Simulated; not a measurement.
# CrBrO: the cost of one run

Method: DFT PBE+U (U_eff = 3.7 eV on Cr 3d), scalar-relativistic, plane waves, PAW.

The runs add the D3(BJ) dispersion term to the functional named.

## Step 1: Starting point

The structure is orthorhombic, space group Pmmn (No. 59). Conventional cell: a = 3.316 Å, b = 3.894 Å, c = 8.281 Å, α = 90.00°, β = 90.00°, γ = 90.00°. Cr (site symmetry mm2) has 4 O at 2.00 to 2.07 Å and 2 Br at 2.49 Å as nearest neighbours. Around Br (site symmetry mm2) lie 2 Cr at 2.49 Å. O (site symmetry mm2) has 4 Cr at 2.00 to 2.07 Å as nearest neighbours.

Structure file:

```cif
data_structure
_symmetry_space_group_name_H-M 'Pmmn:1'
_symmetry_Int_Tables_number 59
_cell_length_a 3.3157
_cell_length_b 3.8944
_cell_length_c 8.2811
_cell_angle_alpha 90.000
_cell_angle_beta 90.000
_cell_angle_gamma 90.000
_cell_volume 106.93
loop_
_atom_site_label
_atom_site_type_symbol
_atom_site_symmetry_multiplicity
_atom_site_Wyckoff_symbol
_atom_site_fract_x
_atom_site_fract_y
_atom_site_fract_z
_atom_site_occupancy
Cr1 Cr 2 a 0.50000 0.50000 0.10122 1
Br1 Br 2 b 0.00000 0.50000 0.32554 1
O1 O 2 b 0.00000 0.50000 0.95160 1
```

This cell comes from an earlier session at PBE+U (U_eff = 3.7 eV on Cr 3d): 17.822 Å³/atom at 0.04 GPa, on a 6×6×4 mesh.

## Step 2: Field gradients and densities at the nuclei

input.yaml reads:

```yaml
crystal:
  lattice:
    - [3.315704559, 0.0, 0.0]
    - [0.0, 3.8943562647, 0.0]
    - [0.0, 0.0, 8.2811127553]
  atoms:
    - { symbol: Cr, position: [0.5, 0.5, 0.1012233517], spin: 2.8 }
    - { symbol: Cr, position: [0.0, 0.0, 0.8987766483], spin: 2.8 }
    - { symbol: Br, position: [0.0, 0.5, 0.3255434861] }
    - { symbol: Br, position: [0.5, 0.0, 0.6744565139] }
    - { symbol: O, position: [0.0, 0.5, 0.9516021269] }
    - { symbol: O, position: [0.5, 0.0, 0.0483978731] }
basis:
  ecutwfc: 420
  ecutrho_ratio: 4
kpoints:
  mp_grid: { grid: [6, 6, 4] }
hamiltonian:
  xc: pbe
  hubbard: { sites: [{ species: Cr, l: d, u_eff: 3.7 }] }
  dispersion: d3bj
scf:
  occupations: { method: gaussian, width: 0.05 }
  lower_state_search: "off"
output:
  forces: true
  stress: true
  eigenvalues: true
  populations: true
  hubbard: { sites: [{ species: Cr, l: d }] }
  efg:
    contact_densities: true
    quadrupole_moments_barn: { O: -0.02558, Cr: -0.15, Br: 0.2579 }
magnetization:
  spin_polarized: true
checkpoint:
  read: start.run
  write: ck
  compress: false
  write_wavefunctions: false
  write_every: 100000
```

It reads its starting density from start.run, saved by an earlier run on this cell.

The run is started by

```console
$ dft run input.yaml --threads 4 --pin off --max-ram 10240MiB --backend cpu --events-out ev --progress --plain --runs-dir out
```

**Question.** How long does this run take on 4 threads of Intel Xeon Platinum 8259CL at 2.50GHz (Skylake/Cascade Lake), shared host, and how much memory does it need?

About 7.7 s, with a peak of 0.77 GiB.
